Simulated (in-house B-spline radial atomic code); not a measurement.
**Pa³⁴⁺: excited configurations**

Wanted: excitation energies of Pa³⁴⁺ as differences of total energies (ΔSCF).

Method: Dirac-Hartree-Fock, average of configuration, Fermi nucleus, basis-set limit. Code: in-house B-spline radial atomic code version 1.

**1. The system**

- element: protactinium (Z = 91)
- charge: +34
- electrons: 57
- configuration: [Kr] 4d10 4f11
- Hamiltonian: Dirac-Coulomb
- nucleus: Fermi, rms radius 5.700 fm

Outer shells as boxes (Hund's rule):

[Kr] 4d10 4f11
```
[Kr] core
4d [↑↓][↑↓][↑↓][↑↓][↑↓]
4f [↑↓][↑↓][↑↓][↑↓][↑ ][↑ ][↑ ]
```

The boxes draw the filling by Hund's rule, which heavy ions in jj coupling don't follow; these runs average over all states of the configuration.

Settings, as recorded:

```ini
Z = 91
electrons = 57.0
configuration = [Kr] 4d10 4f11
hamiltonian = dirac
method = hf
spin_polarised = False
nucleus = fermi
rms_radius = 5.699522479557397
mass_number = 231
atomic_mass = 231.0358825
speed_of_light = 137.035999084
```

From the earlier run of the reference: total energy -26691.570217 hartree. Levels, eight at most:

```tsv
orbital	occupation	energy (eV)	<r> (bohr)
3d5/2	6	-4594.81	0.1419
4s1/2	2	-2458.27	0.3200
4p1/2	2	-2295.90	0.3177
4p3/2	4	-2062.10	0.3489
4d3/2	4	-1801.71	0.3427
4d5/2	6	-1757.01	0.3520
4f5/2	4.71429	-1426.12	0.3319
4f7/2	6.28571	-1414.21	0.3362
```

**2. Configuration [Kr] 4d9 4f11 6g1**

Changes to the settings of step 1:

```diff
@@ -2,3 +2,3 @@
 electrons = 57.0
-configuration = [Kr] 4d10 4f11
+configuration = [Kr] 4d9 4f11 6g1
 hamiltonian = dirac
```

Results of the run (chosen fields of its result record, rounded):

```text
{
  "status": "converged",
  "iterations": 9,
  "energy [hartree]": {"total": -26644.2306693, "kinetic": 32484.1622131, "nuclear": -66125.292818, "coulomb": 7402.80464952, "exact_exchange": -405.904713875},
  "breit [hartree]": {"gaunt": 39.8382, "retardation": -4.181197, "frequency_dependence": -0.9464465},
  "qed [hartree]": {"self_energy": 32.24431, "uehling": -7.913048, "wichmann_kroll": 0.415935},
  "recoil [hartree]": 0.03667728,
  "total_with_corrections [hartree]": -26584.7362429,
  "orbitals [hartree, bohr; first row names the columns]": [
    ["name", "occ", "eps", "<r>"],
    ["1s1/2", 2.0, -4211.8713, 0.013878],
    ["2s1/2", 2.0, -825.43266, 0.057454],
    ["2p1/2", 2.0, -796.34093, 0.04665],
    ["2p3/2", 4.0, -662.82371, 0.05669],
    ["3s1/2", 2.0, -241.89099, 0.14906],
    ["3p1/2", 2.0, -228.75771, 0.14022],
    ["3p3/2", 4.0, -197.5685, 0.15801],
    ["3d3/2", 4.0, -176.89296, 0.13662],
    ["3d5/2", 6.0, -170.56336, 0.14192],
    ["4s1/2", 2.0, -91.609899, 0.31906],
    ["4p1/2", 2.0, -85.618113, 0.31667],
    ["4p3/2", 4.0, -76.956351, 0.34752],
    ["4d3/2", 3.6, -67.488761, 0.34066],
    ["4d5/2", 5.4, -65.828844, 0.34983],
    ["4f5/2", 4.7143, -53.684712, 0.32908],
    ["4f7/2", 6.2857, -53.240114, 0.33324],
    ["6g7/2", 0.44444, -17.776663, 1.1722],
    ["6g9/2", 0.55556, -17.762572, 1.174]
  ],
  "sum_r [bohr^k]": {"-1": 726.783, "1": 13.66756, "2": 5.666444},
  "energy_minus_base [hartree]": 47.3395482,
  "energy_minus_base_with_corrections [hartree]": 47.2849419
}
```

Wall time 1.8 s (1 thread, shared host).

energy_minus_base is the energy less that of the reference run.

**3. [Kr] 4d10 4f10 7d1**

Changes to the settings of step 2:

```diff
@@ -2,3 +2,3 @@
 electrons = 57.0
-configuration = [Kr] 4d9 4f11 6g1
+configuration = [Kr] 4d10 4f10 7d1
 hamiltonian = dirac
```

Main fields:

```text
{
  "status": "converged",
  "iterations": 9,
  "energy [hartree]": {"total": -26655.3459316, "kinetic": 32497.3727082, "nuclear": -66136.382215, "coulomb": 7390.82970221, "exact_exchange": -407.166126955},
  "breit [hartree]": {"gaunt": 39.89838, "retardation": -4.190357, "frequency_dependence": -0.9467258},
  "qed [hartree]": {"self_energy": 32.24483, "uehling": -7.912621, "wichmann_kroll": 0.4159129},
  "recoil [hartree]": 0.03668675,
  "total_with_corrections [hartree]": -26595.7998302,
  "orbitals [hartree, bohr; first row names the columns]": [
    ["name", "occ", "eps", "<r>"],
    ["1s1/2", 2.0, -4211.7419, 0.013878],
    ["2s1/2", 2.0, -825.41904, 0.057462],
    ["2p1/2", 2.0, -796.29345, 0.046658],
    ["2p3/2", 4.0, -662.81355, 0.056701],
    ["3s1/2", 2.0, -242.17022, 0.1491],
    ["3p1/2", 2.0, -229.01467, 0.14027],
    ["3p3/2", 4.0, -197.85126, 0.15807],
    ["3d3/2", 4.0, -177.13836, 0.13652],
    ["3d5/2", 6.0, -170.82, 0.1418],
    ["4s1/2", 2.0, -91.96455, 0.31894],
    ["4p1/2", 2.0, -85.99291, 0.31654],
    ["4p3/2", 4.0, -77.316555, 0.3473],
    ["4d3/2", 4.0, -67.742349, 0.34063],
    ["4d5/2", 6.0, -66.077758, 0.34981],
    ["4f5/2", 4.2857, -54.040665, 0.32863],
    ["4f7/2", 5.7143, -53.594272, 0.33279],
    ["7d3/2", 0.4, -15.895057, 1.5773],
    ["7d5/2", 0.6, -15.733797, 1.5942]
  ],
  "sum_r [bohr^k]": {"-1": 726.9048, "1": 14.08972, "2": 6.92744},
  "energy_minus_base [hartree]": 36.2242859,
  "energy_minus_base_with_corrections [hartree]": 36.2213545
}
```

It took 1.5 s on 1 thread, shared host.

**4. Run with [Kr] 4d9 4f11 6p1**

Changes to the settings of step 3:

```diff
@@ -2,3 +2,3 @@
 electrons = 57.0
-configuration = [Kr] 4d10 4f10 7d1
+configuration = [Kr] 4d9 4f11 6p1
 hamiltonian = dirac
```

Main fields:

```text
{
  "status": "converged",
  "iterations": 9,
  "energy [hartree]": {"total": -26651.6465109, "kinetic": 32493.6465162, "nuclear": -66149.3269553, "coulomb": 7409.99114636, "exact_exchange": -405.957218017},
  "breit [hartree]": {"gaunt": 39.86393, "retardation": -4.185083, "frequency_dependence": -0.9474936},
  "qed [hartree]": {"self_energy": 32.24695, "uehling": -7.913218, "wichmann_kroll": 0.4159485},
  "recoil [hartree]": 0.03668394,
  "total_with_corrections [hartree]": -26592.1287916,
  "orbitals [hartree, bohr; first row names the columns]": [
    ["name", "occ", "eps", "<r>"],
    ["1s1/2", 2.0, -4211.6225, 0.013878],
    ["2s1/2", 2.0, -825.23719, 0.057455],
    ["2p1/2", 2.0, -796.13695, 0.046652],
    ["2p3/2", 4.0, -662.62946, 0.056691],
    ["3s1/2", 2.0, -241.75359, 0.14907],
    ["3p1/2", 2.0, -228.61772, 0.14023],
    ["3p3/2", 4.0, -197.43643, 0.15803],
    ["3d3/2", 4.0, -176.7478, 0.13665],
    ["3d5/2", 6.0, -170.42081, 0.14194],
    ["4s1/2", 2.0, -91.523712, 0.31908],
    ["4p1/2", 2.0, -85.532118, 0.31668],
    ["4p3/2", 4.0, -76.87311, 0.34754],
    ["4d3/2", 3.6, -67.397892, 0.34073],
    ["4d5/2", 5.4, -65.738832, 0.34989],
    ["4f5/2", 4.7143, -53.588794, 0.32917],
    ["4f7/2", 6.2857, -53.144701, 0.33334],
    ["6p1/2", 0.33333, -26.101968, 0.9899],
    ["6p3/2", 0.66667, -24.727194, 1.0459]
  ],
  "sum_r [bohr^k]": {"-1": 727.0471, "1": 13.52367, "2": 5.278515},
  "energy_minus_base [hartree]": 39.9237066,
  "energy_minus_base_with_corrections [hartree]": 39.8923932
}
```

It took 1.5 s on 1 thread, shared host.

**5. Run with [Kr] 4d10 4f10 8d1**

Changes to the settings of step 4:

```diff
@@ -2,3 +2,3 @@
 electrons = 57.0
-configuration = [Kr] 4d9 4f11 6p1
+configuration = [Kr] 4d10 4f10 8d1
 hamiltonian = dirac
```

Main fields:

```text
{
  "status": "converged",
  "iterations": 9,
  "energy [hartree]": {"total": -26651.2552483, "kinetic": 32493.2369599, "nuclear": -66117.2959391, "coulomb": 7379.92494976, "exact_exchange": -407.121218829},
  "breit [hartree]": {"gaunt": 39.89583, "retardation": -4.18988, "frequency_dependence": -0.946737},
  "qed [hartree]": {"self_energy": 32.24493, "uehling": -7.912656, "wichmann_kroll": 0.4159148},
  "recoil [hartree]": 0.036682,
  "total_with_corrections [hartree]": -26591.7111611,
  "orbitals [hartree, bohr; first row names the columns]": [
    ["name", "occ", "eps", "<r>"],
    ["1s1/2", 2.0, -4211.9524, 0.013878],
    ["2s1/2", 2.0, -825.62724, 0.057461],
    ["2p1/2", 2.0, -796.50243, 0.046657],
    ["2p3/2", 4.0, -663.02166, 0.056701],
    ["3s1/2", 2.0, -242.369, 0.1491],
    ["3p1/2", 2.0, -229.21424, 0.14026],
    ["3p3/2", 4.0, -198.04927, 0.15806],
    ["3d3/2", 4.0, -177.33815, 0.13652],
    ["3d5/2", 6.0, -171.01931, 0.1418],
    ["4s1/2", 2.0, -92.151242, 0.31892],
    ["4p1/2", 2.0, -86.179626, 0.31651],
    ["4p3/2", 4.0, -77.501311, 0.34726],
    ["4d3/2", 4.0, -67.927063, 0.34059],
    ["4d5/2", 6.0, -66.261882, 0.34976],
    ["4f5/2", 4.2857, -54.226728, 0.32855],
    ["4f7/2", 5.7143, -53.780073, 0.33271],
    ["8d3/2", 0.4, -11.768763, 2.1545],
    ["8d5/2", 0.6, -11.666296, 2.1741]
  ],
  "sum_r [bohr^k]": {"-1": 726.6951, "1": 14.66691, "2": 9.353225},
  "energy_minus_base [hartree]": 40.3149691,
  "energy_minus_base_with_corrections [hartree]": 40.3100236
}
```

It took 1.6 s on 1 thread, shared host.

**6. Run with [Kr] 4d10 4f10 8s1**

Changes to the settings of step 5:

```diff
@@ -2,3 +2,3 @@
 electrons = 57.0
-configuration = [Kr] 4d10 4f10 8d1
+configuration = [Kr] 4d10 4f10 8s1
 hamiltonian = dirac
```

Main fields:

```text
{
  "status": "converged",
  "iterations": 9,
  "energy [hartree]": {"total": -26653.0136384, "kinetic": 32496.6014146, "nuclear": -66124.9844981, "coulomb": 7382.50624197, "exact_exchange": -407.136796884},
  "breit [hartree]": {"gaunt": 39.89877, "retardation": -4.189994, "frequency_dependence": -0.9466109},
  "qed [hartree]": {"self_energy": 32.25211, "uehling": -7.914447, "wichmann_kroll": 0.4160037},
  "recoil [hartree]": 0.03669228,
  "total_with_corrections [hartree]": -26593.4611159,
  "orbitals [hartree, bohr; first row names the columns]": [
    ["name", "occ", "eps", "<r>"],
    ["1s1/2", 2.0, -4211.8967, 0.013878],
    ["2s1/2", 2.0, -825.58603, 0.057461],
    ["2p1/2", 2.0, -796.45701, 0.046658],
    ["2p3/2", 4.0, -662.97762, 0.056701],
    ["3s1/2", 2.0, -242.32748, 0.14909],
    ["3p1/2", 2.0, -229.16997, 0.14026],
    ["3p3/2", 4.0, -198.00453, 0.15806],
    ["3d3/2", 4.0, -177.29326, 0.13652],
    ["3d5/2", 6.0, -170.97427, 0.1418],
    ["4s1/2", 2.0, -92.108749, 0.3189],
    ["4p1/2", 2.0, -86.133644, 0.31651],
    ["4p3/2", 4.0, -77.455376, 0.34725],
    ["4d3/2", 4.0, -67.879664, 0.34059],
    ["4d5/2", 6.0, -66.214498, 0.34976],
    ["4f5/2", 4.2857, -54.17974, 0.32855],
    ["4f7/2", 5.7143, -53.733073, 0.33271],
    ["8s1/2", 1.0, -13.465673, 1.9561]
  ],
  "sum_r [bohr^k]": {"-1": 726.7796, "1": 14.45673, "2": 8.360799},
  "energy_minus_base [hartree]": 38.556579,
  "energy_minus_base_with_corrections [hartree]": 38.5600689
}
```

It took 1.4 s on 1 thread, shared host.

**7. Energies above the reference**

| net move | configuration | energy above the reference (eV) | with Breit, QED, recoil (eV) | largest <r> (bohr) |
| --- | --- | --- | --- | --- |
| 4f → 7d | [Kr] 4d10 4f10 7d1 | 985.71 | 985.63 | 1.59 |
| 4f → 8s | [Kr] 4d10 4f10 8s1 | 1049.18 | 1049.27 | 1.96 |
| 4d → 6p | [Kr] 4d9 4f11 6p1 | 1086.38 | 1085.53 | 1.05 |
| 4f → 8d | [Kr] 4d10 4f10 8d1 | 1097.03 | 1096.89 | 2.17 |
| 4d → 6g | [Kr] 4d9 4f11 6g1 | 1288.17 | 1286.69 | 1.17 |

Quantum defects of the promoted electron, δ = n − ζ/√(−2ε) with ζ = 35 and ε its orbital energy in hartree:

| promotion | δ |
| --- | --- |
| 4f → 7d | 0.773 |
| 4f → 8s | 1.256 |
| 4d → 6p | 1.069 |
| 4f → 8d | 0.767 |
| 4d → 6g | 0.129 |

What this shows: The energies run from 985.71 eV (4f → 7d) to 1288.17 eV (4d → 6g). These are averages over configurations, without correlation, not spectroscopic levels.
